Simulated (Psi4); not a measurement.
**TPSS/def2-SVP run of AlGeH4Cl (SMILES [Cl][AlH][GeH3])**

Aim: the vertical singlet–triplet gap of AlGeH4Cl at TPSS/def2-SVP, from 2 runs. Input form: a Python script.

The calculation is run with Psi4 1.11.

### 1 The system as given

AlGeH4Cl: 7 atoms, total charge 0, spin state singlet. SMILES: `[Cl][AlH][GeH3]`. Geometry: relaxed at PBE0-D4/def2-TZVP.

Bond lengths: Cl1–Al2 2.102 Å, Al2–Ge3 2.467 Å, Al2–H4 1.580 Å, Ge3–H5 1.540 Å, Ge3–H6 1.540 Å, Ge3–H7 1.540 Å. Angles: Cl1–Al2–Ge3 116.8°, Cl1–Al2–H4 116.5°, Ge3–Al2–H4 126.7°, Al2–Ge3–H5 111.0°, Al2–Ge3–H6 111.0°, Al2–Ge3–H7 112.3°, H5–Ge3–H6 107.2°, H5–Ge3–H7 107.6°, H6–Ge3–H7 107.6°.

### 2 A single-point energy at TPSS/def2-SVP

File alclgeh4.xyz:

```xyz
7
AlClGeH4
Cl    -2.499300    -1.527200    -0.126900
Al    -0.425400    -1.314700     0.144500
Ge     0.501100     0.959800    -0.093300
H      0.379500    -2.632000     0.480000
H      0.225700     1.522500    -1.499900
H     -0.144000     1.926400     0.916800
H      2.023700     0.997300     0.133100
```

File alclgeh4.py:

```python
import psi4

psi4.set_memory('1600 MB')
psi4.set_num_threads(1)
psi4.core.set_output_file('run.log', False)

with open('alclgeh4.xyz') as f:
    atoms = ''.join(f.readlines()[2:])
geom = psi4.geometry('0 1\n' + atoms + 'symmetry c1\nno_reorient\nno_com')

options = {'basis': 'def2-SVP', 'puream': True, 'e_convergence': 1e-09, 'd_convergence': 1e-08, 'scf_type': 'pk', 'dft_radial_points': 99, 'dft_spherical_points': 590}
psi4.set_options(options)

e = psi4.energy('tpss')
print(f'total energy {e:.8f} hartree = {e * 27.211386:.5f} eV')
```

Run with:

```sh
$ python alclgeh4.py
```

run.log:

```text
[...]
  Running in c1 symmetry.
[...]
  Nuclear repulsion =  276.638620203239896
[...]
  Multiplicity = 1
[...]
  Nalpha       = 33
  Nbeta        = 33
[...]
    Number of basis functions: 88
[...]
   @RKS iter   1: -2779.96830054171824   -1.55951e+00   2.86691e-02 DIIS/ADIIS
[...]
   @RKS iter  13: -2781.63831338668251   -4.54747e-13   1.67217e-09 DIIS
[...]
    Orbital Energies [Eh]
    ---------------------
    Doubly Occupied:
       1A   -397.670467     2A   -100.961136     3A    -55.658578
       4A    -49.275220     5A    -43.825354     6A    -43.825309
       7A    -43.825262     8A     -9.235777     9A     -7.018319
      10A     -7.014819    11A     -7.013463    12A     -6.025622
      13A     -4.215081    14A     -4.214958    15A     -4.214780
      16A     -4.022387    17A     -2.600016    18A     -2.593775
      19A     -2.589907    20A     -1.090484    21A     -1.090370
      22A     -1.088871    23A     -1.088127    24A     -1.088082
      25A     -0.751961    26A     -0.513972    27A     -0.392214
      28A     -0.325859    29A     -0.317714    30A     -0.310724
      31A     -0.300610    32A     -0.300118    33A     -0.250339
[...]
  @RKS Final Energy: -2781.63831338668251
   => Energetics <=
    Nuclear Repulsion Energy =            276.6386202032398955
    One-Electron Energy =               -4420.6378481332367301
    Two-Electron Energy =                1489.8085351844051729
    DFT Exchange-Correlation Energy =    -127.4476206410910066
    Empirical Dispersion Energy =           0.0000000000000000
    VV10 Nonlocal Energy =                  0.0000000000000000
    Total Energy =                      -2781.6383133866825119
[...]
 Multipole Moments:
 ------------------------------------------------------------------------------------
     Multipole            Electronic (a.u.)      Nuclear  (a.u.)        Total (a.u.)
 ------------------------------------------------------------------------------------
 L = 1.  Multiply by 2.5417464519 to convert [e a0] to [Debye]
 Dipole X            :         56.1199299          -55.7435192            0.3764107
 Dipole Y            :         19.9015963          -19.8906903            0.0109060
 Dipole Z            :          6.1661833           -6.1121302            0.0540531
 Magnitude           :                                                    0.3804284
[...]
```

The script printed:

```text
total energy -2781.63831339 hartree = -75692.23386 eV
```

It took 48 s on 1 thread of Intel Xeon Platinum 8259CL at 2.50GHz (Skylake/Cascade Lake), shared host; peak memory 0.92 GiB.

### 3 The triplet: energy and gradient at UTPSS/def2-SVP

File run.py:

```python
import psi4

psi4.set_memory(1600000000)
psi4.set_num_threads(1)
psi4.set_output_file('psi4.out', False)

molecule = psi4.geometry("""
0 3
Cl    -2.499300    -1.527200    -0.126900
Al    -0.425400    -1.314700     0.144500
Ge     0.501100     0.959800    -0.093300
H      0.379500    -2.632000     0.480000
H      0.225700     1.522500    -1.499900
H     -0.144000     1.926400     0.916800
H      2.023700     0.997300     0.133100
symmetry c1
""")

options = {'reference': 'uks', 'puream': True, 'e_convergence': 1e-09, 'd_convergence': 1e-08, 'scf_type': 'pk', 'dft_radial_points': 99, 'dft_spherical_points': 590, 'maxiter': 100}
psi4.set_options(options)

E = psi4.gradient('tpss/def2-SVP')
print('gradient / Eh bohr^-1')
print(E.np.round(6))
```

Run with:

```sh
$ python run.py
```

psi4.out:

```text
[...]
  Running in c1 symmetry.
[...]
  Nuclear repulsion =  276.638620203239952
[...]
  Multiplicity = 3
[...]
  Nalpha       = 34
  Nbeta        = 32
[...]
    Number of basis functions: 88
[...]
   @UKS iter   1: -2779.59894137358015   -1.19015e+00   2.90529e-02 ADIIS/DIIS
[...]
   @UKS iter  17: -2781.49598370362037   -2.27374e-12   5.12708e-09 DIIS
[...]
   @S^2 Observed:                2.002925891E+00
[...]
  @UKS Final Energy: -2781.49598370362037
   => Energetics <=
    Nuclear Repulsion Energy =            276.6386202032399524
    One-Electron Energy =               -4419.0887403064825776
    Two-Electron Energy =                1488.3417141493559939
    DFT Exchange-Correlation Energy =    -127.3875777497337225
    Empirical Dispersion Energy =           0.0000000000000000
    VV10 Nonlocal Energy =                  0.0000000000000000
    Total Energy =                      -2781.4959837036203680
[...]
 Multipole Moments:
 ------------------------------------------------------------------------------------
     Multipole            Electronic (a.u.)      Nuclear  (a.u.)        Total (a.u.)
 ------------------------------------------------------------------------------------
 L = 1.  Multiply by 2.5417464519 to convert [e a0] to [Debye]
 Dipole X            :          3.4594877           -2.8520298            0.6074580
 Dipole Y            :          6.2312536           -5.5384974            0.6927563
 Dipole Z            :         -0.5145482            0.4896396           -0.0249086
 Magnitude           :                                                    0.9217033
[...]
  -Total Gradient:
     Atom            X                  Y                   Z
    ------   -----------------  -----------------  -----------------
       1        0.015676116694    -0.002367484283     0.002714538391
       2       -0.005247697991     0.010810797888    -0.002620911491
       3       -0.009513683571    -0.016407132584     0.001304264621
       4       -0.008147724063     0.000645727257    -0.001305115720
       5        0.003485989086     0.000594122124     0.005383701725
       6        0.004945592639    -0.000903683662    -0.004028269361
       7       -0.001180697423     0.007599681717    -0.001440651389
[...]
```

The script printed:

```text
gradient / Eh bohr^-1
[[ 0.015676 -0.002367  0.002715]
 [-0.005248  0.010811 -0.002621]
 [-0.009514 -0.016407  0.001304]
 [-0.008148  0.000646 -0.001305]
 [ 0.003486  0.000594  0.005384]
 [ 0.004946 -0.000904 -0.004028]
 [-0.001181  0.0076   -0.001441]]
```

It took 1.8 min on 1 thread of Intel Xeon Platinum 8259CL at 2.50GHz (Skylake/Cascade Lake), shared host; peak memory 0.93 GiB.

### 4 Outcome

At TPSS/def2-SVP:

```
                                        quantity           value
                           singlet: total energy  -2781.63831 Eh
                          singlet: dipole moment          0.97 D
                            singlet: HOMO energy        -6.81 eV
                            singlet: LUMO energy        -2.52 eV
                          singlet: HOMO–LUMO gap         4.30 eV
                           triplet: total energy  -2781.49598 Eh
                          triplet: dipole moment          2.34 D
     triplet: HOMO energy (highest over α and β)        -3.24 eV
                                   triplet: ⟨S²⟩           2.003
               triplet: largest force on an atom      0.978 eV/Å
vertical energy of the triplet above the singlet        3.873 eV
```

**Reading.** At this shape the triplet lies 3.87 eV (89 kcal/mol) above the singlet.
